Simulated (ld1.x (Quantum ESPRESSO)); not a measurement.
# A PAW potential for molybdenum, from input to tests, part 2 of 2

Task: generate the file, and judge it by its errors in other configurations, its logarithmic derivatives, its ghosts and its cutoff.

ld1.x (Quantum ESPRESSO) 7.5; PBE, scalar-relativistic. Earlier steps stand in the parts before.

## 3. Configuration tests

The input, Mo.test.in:

```
 &input
   title='Mo', zed=42., rel=1, dft='PBE', iswitch=2,
   config='[Kr] 4d5 4f-2 5s1 5p0'
 /
 &test
   file_pseudo='Mo.UPF', nconf=8,
   configts(1)='4s2 4p6 4d5 5s1 5p0',
   configts(2)='4s2 4p6 4d5 5s0 5p0',
   configts(3)='4s2 4p6 4d4 5s0 5p0',
   configts(4)='4s2 4p6 4d3 5s0 5p0',
   configts(5)='4s2 4p6 4d4 5s1 5p1',
   configts(6)='4s2 4p6 4d6 5s0 5p0',
   configts(7)='4s2 4p5 4d5 5s1 5p0',
   configts(8)='4s2 4p6 4d4 5s1 5p0'
 /
```

Command:

```bash
ld1.x < Mo.test.in > Mo.test.out
```

Mo.test.out, the pseudopotential blocks:

```text
     ---------------------- Testing the pseudopotential ----------------------

     Mo
     scalar relativistic calculation

     atomic number is 42.00   valence charge is 14.00
     dft =SLA  PW   PBX  PBC   lsd =0 sic =0 latt =0  beta=0.20 tr2=1.0E-14
     mesh =1229 r(mesh) = 100.71859 xmin = -7.00 dx = 0.01250

     n l     nl             e AE (Ry)        e PS (Ry)    De AE-PS (Ry)
     1 0     4S   1( 2.00)       -4.72938       -4.72936       -0.00002
     2 1     4P   1( 6.00)       -2.82861       -2.82859       -0.00002
     3 2     4D   1( 5.00)       -0.27582       -0.27581       -0.00001
     2 0     5S   1( 1.00)       -0.30034       -0.30034        0.00000
     3 1     5P   1( 0.00)       -0.07669       -0.07669       -0.00000

     eps = 3.8E-15  iter =  8

     Etot =   -8097.243804 Ry,   -4048.621902 Ha, -110168.614337 eV
     Etotps =  -363.114693 Ry,    -181.557347 Ha,   -4940.427085 eV

     Ekin =     191.879285 Ry,      95.939643 Ha,    2610.650675 eV
     Encl =    -420.872089 Ry,    -210.436044 Ha,   -5726.256486 eV
     Ehrt =     112.799222 Ry,      56.399611 Ha,    1534.711599 eV
     Ecxc =    -246.921112 Ry,    -123.460556 Ha,   -3359.532874 eV
     (Ecc =     -15.965843 Ry,      -7.982921 Ha,    -217.226357 eV)

     ---------------------- End of pseudopotential test ----------------------

     ---------------------- Testing the pseudopotential ----------------------

     Mo
     [...]
     n l     nl             e AE (Ry)        e PS (Ry)    De AE-PS (Ry)
     1 0     4S   1( 2.00)       -5.22677       -5.22685        0.00008
     2 1     4P   1( 6.00)       -3.32867       -3.32873        0.00006
     3 2     4D   1( 5.00)       -0.76541       -0.76545        0.00004
     2 0     5S   1( 0.00)       -0.72238       -0.72236       -0.00002
     3 1     5P   1( 0.00)       -0.43422       -0.43419       -0.00003

     eps = 5.8E-15  iter = 12

     Etot =   -8096.737397 Ry,   -4048.368698 Ha, -110161.724320 eV
     Etotps =  -362.608185 Ry,    -181.304093 Ha,   -4933.535694 eV
     dEtot_ae =       0.506407 Ry
     dEtot_ps =       0.506508 Ry,   Delta E=      -0.000101 Ry

     [...]
     ---------------------- End of pseudopotential test ----------------------

     ---------------------- Testing the pseudopotential ----------------------

     Mo
     [...]
     n l     nl             e AE (Ry)        e PS (Ry)    De AE-PS (Ry)
     1 0     4S   1( 2.00)       -6.08228       -6.08117       -0.00110
     2 1     4P   1( 6.00)       -4.17108       -4.17023       -0.00085
     3 2     4D   1( 4.00)       -1.53074       -1.53045       -0.00029
     2 0     5S   1( 0.00)       -1.30116       -1.30109       -0.00007
     3 1     5P   1( 0.00)       -0.93263       -0.93293        0.00029

     eps = 8.5E-15  iter = 12

     Etot =   -8095.600994 Ry,   -4047.800497 Ha, -110146.262764 eV
     Etotps =  -361.471873 Ry,    -180.735937 Ha,   -4918.075377 eV
     dEtot_ae =       1.642810 Ry
     dEtot_ps =       1.642820 Ry,   Delta E=      -0.000010 Ry

     [...]
     ---------------------- End of pseudopotential test ----------------------

     ---------------------- Testing the pseudopotential ----------------------

     Mo
     [...]
     n l     nl             e AE (Ry)        e PS (Ry)    De AE-PS (Ry)
     1 0     4S   1( 2.00)       -7.07800       -7.07512       -0.00288
     2 1     4P   1( 6.00)       -5.14642       -5.14410       -0.00232
     3 2     4D   1( 3.00)       -2.41857       -2.41757       -0.00100
     2 0     5S   1( 0.00)       -1.96231       -1.96191       -0.00040
     3 1     5P   1( 0.00)       -1.51918       -1.52095        0.00177

     eps = 3.2E-15  iter = 15

     Etot =   -8093.635334 Ry,   -4046.817667 Ha, -110119.518600 eV
     Etotps =  -359.506790 Ry,    -179.753395 Ha,   -4891.339067 eV
     dEtot_ae =       3.608470 Ry
     dEtot_ps =       3.607903 Ry,   Delta E=       0.000567 Ry

     [...]
     ---------------------- End of pseudopotential test ----------------------

     ---------------------- Testing the pseudopotential ----------------------

     Mo
     [...]
     n l     nl             e AE (Ry)        e PS (Ry)    De AE-PS (Ry)
     1 0     4S   1( 2.00)       -5.03338       -5.03228       -0.00110
     2 1     4P   1( 6.00)       -3.12199       -3.12114       -0.00085
     3 2     4D   1( 4.00)       -0.50858       -0.50814       -0.00044
     2 0     5S   1( 1.00)       -0.42105       -0.42097       -0.00008
     3 1     5P   1( 1.00)       -0.15369       -0.15374        0.00006

     eps = 5.3E-15  iter = 23

     Etot =   -8096.968939 Ry,   -4048.484469 Ha, -110164.874606 eV
     Etotps =  -362.840117 Ry,    -181.420058 Ha,   -4936.691282 eV
     dEtot_ae =       0.274865 Ry
     dEtot_ps =       0.274576 Ry,   Delta E=       0.000289 Ry

     [...]
     ---------------------- End of pseudopotential test ----------------------

     ---------------------- Testing the pseudopotential ----------------------

     Mo
     [...]
     n l     nl             e AE (Ry)        e PS (Ry)    De AE-PS (Ry)
     1 0     4S   1( 2.00)       -4.57216       -4.57253        0.00038
     2 1     4P   1( 6.00)       -2.67899       -2.67924        0.00025
     3 2     4D   1( 6.00)       -0.16965       -0.16965        0.00000
     2 0     5S   1( 0.00)       -0.25380       -0.25373       -0.00007
     3 1     5P   1( 0.00)       -0.05553       -0.05550       -0.00003

     eps = 7.8E-15  iter = 12

     Etot =   -8097.187759 Ry,   -4048.593879 Ha, -110167.851807 eV
     Etotps =  -363.058553 Ry,    -181.529277 Ha,   -4939.663258 eV
     dEtot_ae =       0.056045 Ry
     dEtot_ps =       0.056140 Ry,   Delta E=      -0.000095 Ry

     [...]
     ---------------------- End of pseudopotential test ----------------------

     ---------------------- Testing the pseudopotential ----------------------

     Mo
     [...]
     n l     nl             e AE (Ry)        e PS (Ry)    De AE-PS (Ry)
     1 0     4S   1( 2.00)       -5.59775       -5.59470       -0.00305
     2 1     4P   1( 5.00)       -3.67238       -3.67009       -0.00229
     3 2     4D   1( 5.00)       -1.01033       -1.00964       -0.00070
     2 0     5S   1( 1.00)       -0.82307       -0.82302       -0.00005
     3 1     5P   1( 0.00)       -0.50063       -0.50082        0.00020

     eps = 5.2E-15  iter = 17

     Etot =   -8094.012300 Ry,   -4047.006150 Ha, -110124.647487 eV
     Etotps =  -359.882842 Ry,    -179.941421 Ha,   -4896.455505 eV
     dEtot_ae =       3.231504 Ry
     dEtot_ps =       3.231852 Ry,   Delta E=      -0.000348 Ry

     [...]
     ---------------------- End of pseudopotential test ----------------------

     ---------------------- Testing the pseudopotential ----------------------

     Mo
     [...]
     n l     nl             e AE (Ry)        e PS (Ry)    De AE-PS (Ry)
     1 0     4S   1( 2.00)       -5.46664       -5.46586       -0.00078
     2 1     4P   1( 6.00)       -3.55610       -3.55551       -0.00059
     3 2     4D   1( 4.00)       -0.93829       -0.93811       -0.00018
     2 0     5S   1( 1.00)       -0.80656       -0.80657        0.00001
     3 1     5P   1( 0.00)       -0.49297       -0.49311        0.00015

     eps = 7.0E-15  iter = 16

     Etot =   -8096.651146 Ry,   -4048.325573 Ha, -110160.550817 eV
     Etotps =  -362.522156 Ry,    -181.261078 Ha,   -4932.365207 eV
     dEtot_ae =       0.592658 Ry
     dEtot_ps =       0.592537 Ry,   Delta E=       0.000121 Ry

     [...]
     ---------------------- End of pseudopotential test ----------------------
```

Excitation and ionisation energies from 4s2 4p6 4d5 5s1 5p0, with the error of the potential. The frozen-core shift comes from a second all-electron run, not shown, with the core orbitals held at their reference shape; it is that run's ΔE less the relaxed one.

| valence configuration | charge | ΔE all-electron (eV) | error AE − PS (meV) | frozen-core shift (meV) |
| --- | --- | --- | --- | --- |
| 4s2 4p6 4d5 5s0 5p0 | +1 | 6.890 | -1.4 | +1.6 |
| 4s2 4p6 4d4 5s0 5p0 | +2 | 22.352 | -0.1 | +0.1 |
| 4s2 4p6 4d3 5s0 5p0 | +3 | 49.096 | +7.7 | -0.5 |
| 4s2 4p6 4d4 5s1 5p1 | 0 | 3.740 | +3.9 | -2.5 |
| 4s2 4p6 4d6 5s0 5p0 | 0 | 0.763 | -1.3 | +2.4 |
| 4s2 4p5 4d5 5s1 5p0 | +1 | 43.967 | -4.7 | +18 |
| 4s2 4p6 4d4 5s1 5p0 | +1 | 8.064 | +1.6 | -1.8 |

## 4. Does it scatter like the atom?

Taken from the files of the generation run. The phase is arctan(r·u′/u) with u = r·R, unwrapped, with energies in Ry. A pole is an energy at which the radial function vanishes at the test radius. The pseudo phase is shifted by a multiple of π to meet the all-electron one at the reference energy. Levels narrower than the energy grid can be missing from the poles. Left out: p, where the overlap operator is not positive , so their phases aren't trusted. The last column is the largest difference on the grid between −1 and +1 Ry.

```tsv
channel	radius (bohr)	reference (Ry)	poles AE	poles PS	window around the reference with phases within 0.05 rad (Ry)	largest difference near zero (rad)
s	2.21	-0.30	-4.56	-4.56	the whole range	0.003
d	2.21	-0.28	0.81	0.81	below 3.8	0.000
f	2.21	0.10	4.23	4.39	the whole range	0.000
```

Phases (rad) along the scan:

| E (Ry) | s AE | s PS | d AE | d PS |
| --- | --- | --- | --- | --- |
| -7.00 | 1.363 | 1.363 | 1.396 | 1.397 |
| -6.48 | 1.344 | 1.344 | 1.389 | 1.389 |
| -5.96 | 1.314 | 1.315 | 1.380 | 1.381 |
| -5.44 | 1.244 | 1.244 | 1.371 | 1.371 |
| -4.92 | 0.316 | 0.317 | 1.359 | 1.359 |
| -4.40 | -1.645 | -1.645 | 1.345 | 1.345 |
| -3.88 | -1.738 | -1.738 | 1.328 | 1.328 |
| -3.36 | -1.782 | -1.782 | 1.305 | 1.306 |
| -2.84 | -1.818 | -1.818 | 1.275 | 1.276 |
| -2.32 | -1.856 | -1.856 | 1.231 | 1.231 |
| -1.80 | -1.903 | -1.903 | 1.157 | 1.157 |
| -1.28 | -1.966 | -1.966 | 1.004 | 1.004 |
| -0.76 | -2.062 | -2.062 | 0.514 | 0.514 |
| -0.24 | -2.223 | -2.223 | -0.862 | -0.862 |
| 0.28 | -2.536 | -2.536 | -1.398 | -1.398 |
| 0.80 | -3.150 | -3.147 | -1.569 | -1.569 |
| 1.32 | -3.830 | -3.825 | -1.662 | -1.662 |
| 1.84 | -4.206 | -4.201 | -1.733 | -1.732 |
| 2.36 | -4.393 | -4.389 | -1.804 | -1.802 |
| 2.88 | -4.500 | -4.496 | -1.891 | -1.884 |
| 3.40 | -4.569 | -4.565 | -2.021 | -2.001 |
| 3.92 | -4.618 | -4.613 | -2.262 | -2.199 |
| 4.44 | -4.655 | -4.650 | -2.800 | -2.598 |
| 4.96 | -4.686 | -4.679 | -3.640 | -3.314 |

## 5. Cutoff and ghost test in a Bessel basis

A separate test, outside the generator: the pseudo-atom's Hamiltonian at the reference potential is diagonalised in spherical Bessel functions j_l(qr) that vanish at 20 bohr, with q² up to the cutoff.

No cutoffs are read. The overlap operator is not positive in p (lowest eigenvalue -0.698), so the test is not defined there. The ghost test is not conclusive.

## 6. Outcome

The summary covers parts 1 to 2.

```
                                                quantity                              value
                                                 cutoffs                     not determined
                                            bound ghosts                     not determined
                            largest test error (AE − PS)  +7.7 meV, for 4s2 4p6 4d3 5s0 5p0
largest phase difference near zero energy, channels read                          0.003 rad
         lowest eigenvalue of the overlap (Bessel basis)                         -0.698 (p)
```

The overlap operator is not positive definite in p, so a plane-wave run would break down once the basis is large enough. The worst unpolarised test, 4s2 4p6 4d3 5s0 5p0, is off by 7.7 meV on 49.1 eV; by total energies transferability rates as good. Freezing the core alone would shift it much less, so the error comes from the pseudisation. No cutoffs are read. Ghosts could not be judged. Near zero energy the phases of the channels with partial waves that could be evaluated agree within 0.003 rad. All of this concerns the isolated atom, not yet a solid.

Time and hardware: the calculation behind this took 3.8 s of wall time on one thread of Arm Neoverse V1. The machine was shared with other jobs.
